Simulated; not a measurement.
# Zn15CdO16: levels at named points, part 2 of 3

The task, for Zn15CdO16: read the levels at named points of the zone under several functionals.

DFT PBEsol, scalar-relativistic, plane waves, PAW. Steps at another level of theory say so in their titles or inputs.

## Step 3: The run at PBEsol

The input, input.yaml:

```yaml
crystal:
  lattice:
    - [3.2510935656, -5.6310592358, 0.0]
    - [3.2510935656, 5.6310592358, 0.0]
    - [0.0, 0.0, 10.5002785059]
  atoms:
    - { symbol: Cd, position: [0.3333333333, 0.1666666667, 0.2541553861] }
    - { symbol: Zn, position: [0.3333333333, 0.1666666667, 0.7491041369] }
    - { symbol: Zn, position: [0.8336611643, 0.1673223286, 0.249513233] }
    - { symbol: Zn, position: [0.8318970849, 0.1637941698, 0.7501285656] }
    - { symbol: Zn, position: [0.3326776714, 0.6663388357, 0.249513233] }
    - { symbol: Zn, position: [0.3362058302, 0.6681029151, 0.7501285656] }
    - { symbol: Zn, position: [0.8336611643, 0.6663388357, 0.249513233] }
    - { symbol: Zn, position: [0.8318970849, 0.6681029151, 0.7501285656] }
    - { symbol: Zn, position: [0.6693124031, 0.3346562016, -0.0049315558] }
    - { symbol: Zn, position: [0.672434436, 0.336217218, 0.5047070802] }
    - { symbol: Zn, position: [0.1653437984, 0.3346562016, -0.0049315558] }
    - { symbol: Zn, position: [0.163782782, 0.336217218, 0.5047070802] }
    - { symbol: Zn, position: [0.6666666667, 0.8333333333, 0.0014041561] }
    - { symbol: Zn, position: [0.6666666667, 0.8333333333, 0.4981159942] }
    - { symbol: Zn, position: [0.1653437984, 0.8306875969, -0.0049315558] }
    - { symbol: Zn, position: [0.163782782, 0.827565564, 0.5047070802] }
    - { symbol: O, position: [0.6888908902, 0.3444454451, 0.1818843224] }
    - { symbol: O, position: [0.6687096447, 0.3343548223, 0.6926711166] }
    - { symbol: O, position: [0.1555545549, 0.3444454451, 0.1818843224] }
    - { symbol: O, position: [0.1656451777, 0.3343548223, 0.6926711166] }
    - { symbol: O, position: [0.6666666667, 0.8333333333, 0.1909120969] }
    - { symbol: O, position: [0.6666666667, 0.8333333333, 0.6866684526] }
    - { symbol: O, position: [0.1555545549, 0.8111091098, 0.1818843224] }
    - { symbol: O, position: [0.1656451777, 0.8312903553, 0.6926711166] }
    - { symbol: O, position: [0.3333333333, 0.1666666667, 0.4605006766] }
    - { symbol: O, position: [0.3333333333, 0.1666666667, 0.9389992128] }
    - { symbol: O, position: [0.8338307955, 0.167661591, 0.4391263956] }
    - { symbol: O, position: [0.8315808716, 0.1631617432, 0.9376408051] }
    - { symbol: O, position: [0.332338409, 0.6661692045, 0.4391263956] }
    - { symbol: O, position: [0.3368382568, 0.6684191284, 0.9376408051] }
    - { symbol: O, position: [0.8338307955, 0.6661692045, 0.4391263956] }
    - { symbol: O, position: [0.8315808716, 0.6684191284, 0.9376408051] }
basis:
  ecutwfc: 420
kpoints:
  mp_grid: { grid: [6, 6, 4] }
  band_path: { path: [[0.0, 0.0, 0.0], [0.05, 0.0, 0.0]], npoints: 1 }
hamiltonian:
  xc: pbesol
scf:
  occupations: { method: gaussian, width: 0.02 }
  n_extra_bands: 19
output:
  forces: true
  stress: true
  eigenvalues: true
  write_density: true
  write_potential: true
  elf: true
  volumetric_format: npy
```

Started as:

```console
> dft run input.yaml --threads 8 --pin off --max-ram 22528MiB --backend cpu --events-out ev --progress --plain --runs-dir out
```

Standard output:

```text
Warning: RAYON_NUM_THREADS=8 ignored (pool sized by the plan → 8); use --threads N
scf.n_extra_bands = 19 over 148 filled bands (N_el = 296.0): the run solves 167 bands
Engine: dft, aarch64-unknown-linux-gnu
Pseudopotentials: kind: paw
Pseudopotential: Cd, paw, valence charge 20, recommended cutoff 420 eV (normal), Cd.paw
Pseudopotential: Zn, paw, valence charge 12, recommended cutoff 420 eV (normal), Zn.paw
Pseudopotential: O, paw, valence charge 6, recommended cutoff 420 eV (normal), O.paw
Functional definition: PBEsol
  exchange = pbesol_x
  correlation = pbesol_c
Crystal: 32 atoms, lattice volume = 384.459 Å³
Basis set: ecut = 420 eV, 7487 PW (Γ), exchange–correlation on 90×90×144 points (8 copies of the dense FFT grid, shifted against one another)
Bands: 167, of which v1, the nominal top of the filled ones, is band 148 counted from 1 (147 counted from 0)
Symmetry: 6 space group operations
Space group: P3m1 (ITA 156), of the structure as read, at distance tolerance 7.3e-5 Å
k-points: 24 of 144 (time reversal used)
Non-local potential: Cd, projectors of the file, l = 0: 3, l = 1: 2, l = 2: 2, l = 3: 1
Non-local potential: Zn, projectors of the file, l = 0: 2, l = 1: 2, l = 2: 3, l = 3: 1
Non-local potential: O, projectors of the file, l = 0: 2, l = 1: 2, l = 2: 1
PAW form: soft (Blöchl's): semilocal exchange-correlation on the pseudo side does not see the compensation charge
PAW frozen core: Cd, regenerated for the run's functional, and the local potential with it (the file was generated under x = pbe(κ = 0.804, μ = 0.2195149727645171), c = pbe(β = 0.06672455060314922))
PAW frozen core: Zn, regenerated for the run's functional, and the local potential with it (the file was generated under x = pbe(κ = 0.804, μ = 0.2195149727645171), c = pbe(β = 0.06672455060314922))
PAW frozen core: O, regenerated for the run's functional, and the local potential with it (the file was generated under x = pbe(κ = 0.804, μ = 0.2195149727645171), c = pbe(β = 0.06672455060314922))
PAW one-centre angular grid: Cd, 590 points (default); XC on 64 Gauss nodes
PAW one-centre angular grid: Zn, 590 points (default); XC on 64 Gauss nodes
PAW one-centre angular grid: O, 110 points (default); XC on 64 Gauss nodes
Initial density: superposition of atomic densities (neutral atoms: chi_scale 0, normalization atom), corrected by the library's trained network
Initial wavefunctions: pseudopotential atomic-orbital guess
Functional: x = pbesol(κ = 0.804, μ = 0.12345679012345678), c = pbesol(β = 0.046)
SCF iter   1: F=—  HF=-66376.257896 eV  |F-HF|=—  |Δ(HF+E_count)|=         —  Δρ=1.57e-2  dr2=7.67e-1  ethr=1.77e-3  ⟨swp⟩=5.9  Hψ=13749  notcnv=0  defer=27
preconditioner: auto → Resta (q_TF=auto, 2.612 Å⁻¹)  ε∞=9.1  [insulator: Δε(μ)=0.434 eV  Ē_g=11.324 eV  σ=0.020 eV  W_gap=1.00  n_scr=110 (ndim 8)  ℏωp=32.1 eV  f_vac=0.038  D(μ)=0.00/eV (n_scr^D=0)  ε∞_Penn≈9.1]
SCF iter   2: F=—  HF=-66376.061537 eV  |F-HF|=—  |Δ(HF+E_count)|=   1.96e-1  Δρ=2.13e-3  dr2=1.09e-2  ethr=2.59e-4  ⟨swp⟩=2.5  Hψ=8163  notcnv=0  defer=321
SCF iter   3: F=—  HF=-66376.061240 eV  |F-HF|=—  |Δ(HF+E_count)|=   2.97e-4  Δρ=1.18e-3  dr2=4.67e-3  ethr=3.67e-6  ⟨swp⟩=2.0  Hψ=3907  notcnv=0  defer=321
SCF iter   4: F=—  HF=-66376.061127 eV  |F-HF|=—  |Δ(HF+E_count)|=   1.13e-4  Δρ=2.67e-4  dr2=2.88e-4  ethr=1.58e-6  ⟨swp⟩=2.6  Hψ=6906  notcnv=0  defer=321
SCF iter   5: F=—  HF=-66376.061237 eV  |F-HF|=—  |Δ(HF+E_count)|=   1.11e-4  Δρ=1.70e-4  dr2=1.06e-4  ethr=9.75e-8  ⟨swp⟩=2.0  Hψ=7226  notcnv=0  defer=321
SCF iter   6: F=—  HF=-66376.061225 eV  |F-HF|=—  |Δ(HF+E_count)|=   1.24e-5  Δρ=9.19e-5  dr2=2.17e-5  ethr=3.59e-8  ⟨swp⟩=2.0  Hψ=7012  notcnv=0  defer=321
SCF iter   7: F=—  HF=-66376.061106 eV  |F-HF|=—  |Δ(HF+E_count)|=   1.19e-4  Δρ=2.30e-5  dr2=1.93e-6  ethr=7.33e-9  ⟨swp⟩=2.0  Hψ=7216  notcnv=0  defer=321
SCF iter   8: F=—  HF=-66376.061107 eV  |F-HF|=—  |Δ(HF+E_count)|=   9.10e-7  Δρ=1.31e-5  dr2=8.46e-7  ethr=6.54e-10  ⟨swp⟩=2.0  Hψ=7136  notcnv=0  defer=321
SCF iter   9: F=—  HF=-66376.061107 eV  |F-HF|=—  |Δ(HF+E_count)|=   1.61e-7  Δρ=4.55e-6  dr2=1.14e-7  ethr=2.86e-10  ⟨swp⟩=2.0  Hψ=6913  notcnv=0  defer=321
SCF iter  10: F=-66376.061107 eV  HF=-66376.061107 eV  |F-HF|=1.49e-8  |Δ(HF+E_count)|=  1.46e-11  Δρ=2.94e-6  dr2=2.79e-8  ethr=3.38e-11  ⟨swp⟩=12.7  Hψ=30378  notcnv=0
SCF 1 converged in 10 iterations: F = -66376.061107 eV  dr2 = 2.79e-8
NSCF: frozen V_eff on 2 k-points
SCF converged after 10 iterations
Free energy (F): -66376.061107 eV
Harris-Foulkes:  -66376.061107 eV  (|F-HF|=1.49e-8)
Internal energy: -66376.061107 eV  (E = F + TS)
E sigma→0 (E₀):  -66376.061107 eV
Fermi energy:    7.701239 eV
--- Per-component energies (eV) ---
  E_band       = 43.556120
  E_kinetic    = 5259.093915
  E_local      = -33558.695068  (includes V_loc(G=0)·N_el)
  E_nonlocal   = 10122.143052
  E_hartree    = 13930.504464
  E_xc         = -3360.181715
  E_vxc        = -2485.095472  (∫ρ·V_xc dr)
  E_paw        = -33376.408830  (= ΣΔE_a)
  E_vpaw       = -7154.931669  (= ΣTr[D̂ρ^β])
  E_aug_tail   = 0.034032  (compensation charges beyond the density's cutoff)
  E_ewald      = -25405.417846
  E_core_change = 12.866890  (= ΣΔE_core)
  E_smearing   = -0.000000  (= −TS)
  E_closure    = 0.000000  (closes the sum)
  Σ components = -66376.061107   (vs F -66376.061107, Δ=0.00e0)
--- Forces (eV/Å), atoms counted from 1 ---
  atom   1  Cd    -0.00000000    -0.00000000     0.00144054
  atom   2  Zn    -0.00000000    -0.00000000    -0.00037029
  atom   3  Zn     0.00046851     0.00027049     0.00005305
  atom   4  Zn    -0.00025948    -0.00014981     0.00021947
  atom   5  Zn    -0.00046851     0.00027049     0.00005305
  atom   6  Zn     0.00025948    -0.00014981     0.00021947
  atom   7  Zn     0.00000000    -0.00054099     0.00005305
  atom   8  Zn     0.00000000     0.00029962     0.00021947
  atom   9  Zn    -0.00099514     0.00057454     0.00078340
  atom  10  Zn     0.00031796    -0.00018357     0.00040255
  atom  11  Zn    -0.00000000    -0.00114908     0.00078340
  atom  12  Zn     0.00000000     0.00036715     0.00040255
  atom  13  Zn     0.00000000     0.00000000     0.00042170
  atom  14  Zn     0.00000000     0.00000000     0.00001566
  atom  15  Zn     0.00099514     0.00057454     0.00078340
  atom  16  Zn    -0.00031796    -0.00018357     0.00040255
  atom  17  O      0.00018353    -0.00010596    -0.00062325
  atom  18  O     -0.00060646     0.00035014    -0.00036539
  atom  19  O      0.00000000     0.00021193    -0.00062325
  atom  20  O     -0.00000000    -0.00070028    -0.00036539
  atom  21  O      0.00000000     0.00000000    -0.00023253
  atom  22  O     -0.00000000     0.00000000    -0.00006822
  atom  23  O     -0.00018353    -0.00010596    -0.00062325
  atom  24  O      0.00060646     0.00035014    -0.00036539
  atom  25  O      0.00000000    -0.00000000    -0.00134583
  atom  26  O      0.00000000    -0.00000000     0.00086432
  atom  27  O      0.00003748     0.00002164    -0.00021452
  atom  28  O      0.00011177     0.00006453    -0.00047727
  atom  29  O     -0.00003748     0.00002164    -0.00021452
  atom  30  O     -0.00011177     0.00006453    -0.00047727
  atom  31  O      0.00000000    -0.00004327    -0.00021452
  atom  32  O     -0.00000000    -0.00012906    -0.00047727
  max |Σ_I F_I| component: 5.95e-5 eV/Å
--- Stress (GPa, compression-positive) ---
       -0.002972       0.000000       0.000000
        0.000000      -0.002972       0.000000
        0.000000       0.000000      -0.000919
  P = ⅓ Tr σ = -0.0023 GPa (-0.023 kbar)
--- Band table (eV; the first three rows and the last of 24) ---
  k-point 0: bands = ["-92.8089", "-53.9447", "-53.9447", "-53.9328", "-10.6277", "-10.2841", "-10.2564", "-9.9411", "-9.9411", "-9.9261", "-9.8879", "-9.8284", "-9.8284", "-9.8115", "-9.7911", "-9.7911", "-9.7808", "-9.6961", "-9.6816", "-9.6816", "0.4582", "0.4972", "0.4972", "0.5846", "0.5846", "1.2310", "1.2437", "1.2437", "1.2889", "1.3331", "1.3331", "1.4195", "1.4656", "1.5741", "1.5741", "1.5768", "1.6453", "1.6459", "1.6459", "1.7052", "1.7052", "1.7291", "1.7499", "1.7499", "1.8281", "1.8281", "1.8720", "1.8847", "2.0148", "2.0148", "2.0657", "2.0657", "2.0698", "2.1457", "2.1457", "2.1740", "2.1948", "2.1978", "2.1978", "2.2401", "2.2401", "2.2719", "2.2719", "2.3089", "2.3495", "2.3990", "2.3990", "2.4195", "2.4195", "2.4467", "2.7980", "2.8458", "2.8458", "2.8588", "2.8588", "2.9649", "2.9649", "2.9823", "2.9869", "2.9869", "2.9901", "2.9901", "3.0339", "3.0493", "3.0493", "3.0571", "3.0624", "3.0624", "3.0715", "3.1018", "3.1018", "3.1219", "3.1219", "3.1298", "3.1298", "3.1387", "3.1441", "3.1840", "3.1840", "3.2140", "3.3078", "3.5382", "3.5382", "3.5688", "3.5688", "3.5708", "3.6273", "3.6333", "3.6333", "3.7263", "3.8282", "3.8282", "3.9822", "4.5110", "4.5110", "4.6298", "5.1007", "5.1108", "5.1108", "5.1170", "5.1318", "5.8181", "5.8181", "5.8369", "5.8858", "5.8858", "5.9578", "5.9578", "5.9677", "5.9820", "6.0172", "6.0172", "6.0600", "6.0868", "6.1446", "6.1446", "6.5356", "6.5356", "6.6094", "6.6171", "6.6171", "6.9771", "6.9771", "7.0440", "7.0440", "7.3007", "7.4119", "7.4119", "7.9901", "10.6020", "10.7226", "12.4509", "12.6886", "12.8387", "12.8387", "12.8839", "12.8839", "13.0003", "13.1063", "13.1312", "13.1312", "13.9828", "13.9828", "14.3044", "14.8022", "14.8022", "14.8248"]
  k-point 1: bands = ["-92.8089", "-53.9447", "-53.9447", "-53.9328", "-10.6031", "-10.4053", "-10.1316", "-9.9331", "-9.9331", "-9.9309", "-9.9079", "-9.8553", "-9.8553", "-9.8295", "-9.7679", "-9.7679", "-9.7638", "-9.6986", "-9.6858", "-9.6858", "0.4651", "0.5016", "0.5016", "0.5842", "0.5842", "1.2654", "1.2804", "1.2804", "1.3187", "1.3333", "1.3333", "1.4224", "1.4681", "1.5185", "1.5185", "1.5682", "1.5907", "1.6479", "1.6479", "1.6781", "1.7126", "1.7126", "1.7484", "1.7484", "1.8273", "1.8273", "1.8621", "1.8847", "1.9932", "1.9932", "2.0167", "2.0790", "2.0790", "2.1404", "2.1404", "2.2050", "2.2158", "2.2158", "2.2393", "2.2427", "2.2427", "2.2833", "2.2833", "2.2859", "2.3327", "2.3767", "2.3767", "2.4043", "2.4043", "2.4216", "2.8526", "2.8526", "2.8559", "2.8772", "2.8772", "2.9608", "2.9608", "2.9823", "2.9884", "2.9884", "2.9947", "2.9947", "3.0214", "3.0535", "3.0535", "3.0566", "3.0601", "3.0601", "3.0734", "3.0801", "3.0801", "3.1098", "3.1098", "3.1349", "3.1392", "3.1392", "3.1399", "3.1872", "3.1872", "3.2154", "3.4749", "3.5269", "3.5269", "3.5661", "3.5676", "3.5676", "3.6272", "3.6353", "3.6353", "3.7211", "3.8051", "3.8051", "3.9810", "4.5095", "4.6863", "4.6863", "4.7892", "5.1727", "5.1727", "5.1796", "5.5661", "5.5661", "5.6099", "5.6099", "5.6191", "5.6388", "5.7281", "6.0795", "6.0795", "6.1219", "6.1727", "6.1840", "6.1840", "6.2394", "6.2410", "6.2410", "6.5032", "6.5032", "6.5622", "6.6357", "6.6357", "6.8604", "6.8604", "6.9040", "7.1603", "7.1603", "7.3851", "7.3851", "8.4347", "9.9170", "11.3420", "12.2892", "12.6101", "12.6724", "12.6724", "12.8789", "12.9254", "12.9254", "13.2820", "13.2820", "13.3870", "13.9120", "13.9120", "14.2312", "14.9078", "14.9220", "14.9220"]
  k-point 2: bands = ["-92.8089", "-53.9447", "-53.9447", "-53.9328", "-10.5534", "-10.4934", "-10.0303", "-9.9884", "-9.9206", "-9.9206", "-9.9082", "-9.8785", "-9.8785", "-9.8434", "-9.7519", "-9.7518", "-9.7518", "-9.7017", "-9.6912", "-9.6912", "0.4722", "0.5061", "0.5061", "0.5838", "0.5838", "1.3137", "1.3167", "1.3167", "1.3609", "1.3745", "1.3745", "1.4248", "1.4252", "1.4252", "1.4817", "1.5203", "1.5385", "1.6264", "1.6479", "1.6479", "1.7206", "1.7206", "1.7453", "1.7453", "1.8271", "1.8271", "1.8438", "1.9060", "1.9719", "1.9784", "1.9784", "2.0801", "2.0801", "2.1469", "2.1469", "2.2133", "2.2133", "2.2166", "2.2617", "2.2617", "2.2668", "2.3079", "2.3079", "2.3090", "2.3171", "2.3415", "2.3415", "2.3755", "2.3882", "2.3882", "2.8518", "2.8518", "2.9064", "2.9064", "2.9236", "2.9536", "2.9536", "2.9824", "2.9881", "2.9895", "2.9895", "3.0071", "3.0071", "3.0433", "3.0433", "3.0561", "3.0609", "3.0609", "3.0634", "3.0634", "3.0755", "3.1013", "3.1013", "3.1324", "3.1356", "3.1429", "3.1429", "3.1899", "3.1899", "3.2167", "3.5279", "3.5279", "3.5433", "3.5433", "3.5535", "3.6132", "3.6583", "3.6583", "3.7155", "3.7767", "3.7767", "3.8579", "3.9652", "4.0353", "5.0773", "5.0773", "5.1107", "5.1158", "5.1158", "5.2501", "5.3077", "5.3116", "5.3116", "5.3988", "5.3988", "5.4213", "6.1821", "6.1821", "6.2209", "6.2348", "6.2521", "6.2521", "6.2985", "6.3323", "6.3323", "6.3360", "6.3483", "6.4236", "6.4236", "6.4720", "6.6844", "6.6844", "6.7679", "6.7679", "7.2498", "7.2498", "7.3366", "7.3366", "9.0690", "9.2394", "11.8704", "11.9263", "12.5665", "12.6627", "12.6627", "12.7874", "12.7874", "12.7957", "13.5352", "13.5352", "13.6298", "13.7668", "13.7668", "14.1106", "15.0073", "15.0825", "15.0825"]
  k-point 23: bands = ["-92.8089", "-53.9447", "-53.9447", "-53.9328", "-10.1955", "-10.1938", "-10.1856", "-10.1751", "-10.1619", "-10.0578", "-9.8575", "-9.8456", "-9.8188", "-9.8160", "-9.7937", "-9.7930", "-9.7799", "-9.7303", "-9.7157", "-9.7079", "0.4203", "0.5094", "0.5323", "0.6083", "0.6196", "1.3701", "1.3819", "1.3921", "1.4364", "1.4401", "1.4423", "1.5260", "1.5350", "1.5780", "1.5788", "1.6335", "1.6780", "1.6904", "1.7734", "1.7754", "1.7932", "1.8155", "1.8260", "1.8317", "1.8707", "1.8760", "1.8778", "1.8864", "1.8885", "1.9434", "1.9655", "1.9903", "1.9914", "2.0063", "2.0445", "2.0689", "2.0875", "2.0975", "2.1293", "2.1387", "2.1428", "2.1466", "2.1588", "2.1684", "2.2470", "2.3009", "2.3980", "2.4202", "2.5048", "2.5159", "2.6063", "2.7738", "2.7881", "2.7892", "2.8268", "2.8284", "2.8488", "2.8530", "2.8872", "2.8929", "2.9068", "2.9202", "2.9444", "2.9518", "2.9973", "2.9982", "3.0399", "3.0535", "3.0614", "3.0880", "3.0955", "3.1252", "3.1286", "3.1403", "3.1407", "3.1431", "3.1849", "3.1935", "3.2003", "3.2724", "3.6994", "3.7523", "3.7760", "3.7919", "3.9270", "3.9706", "4.0206", "4.0294", "4.0629", "4.0727", "4.0760", "4.1952", "4.9307", "4.9546", "4.9710", "5.0005", "5.0259", "5.0421", "5.0557", "5.1222", "5.1229", "5.1450", "5.2213", "5.2933", "5.3067", "5.4175", "5.6357", "5.6692", "5.6784", "5.7077", "5.7723", "5.7725", "5.8090", "5.8222", "5.8647", "5.8822", "6.4853", "6.5151", "6.5300", "6.5457", "6.5938", "6.6307", "6.6924", "6.7124", "6.7126", "6.7299", "6.7335", "6.7492", "10.9729", "11.2626", "11.3048", "11.4655", "11.4671", "11.5890", "13.5178", "13.6884", "13.7242", "13.7765", "13.8325", "13.9794", "14.8592", "14.9355", "14.9839", "15.0962", "15.0998", "15.2000", "15.3296"]
```

Wall time 48 s (8 threads of Arm Neoverse V1, shared host); peak memory 3.1 GiB.

Levels at named points, in eV from the top of the last band filled by count:

| point | band 146 | band 147 | band 148 | band 149 | band 150 | band 151 |
| --- | --- | --- | --- | --- | --- | --- |
| Γ | -0.11 | 0.00 | 0.00 | 0.58 | 3.19 | 3.31 |
| near G | -0.12 | -0.08 | 0.00 | 0.67 | 3.21 | 3.33 |

[end of part 2 of 3]
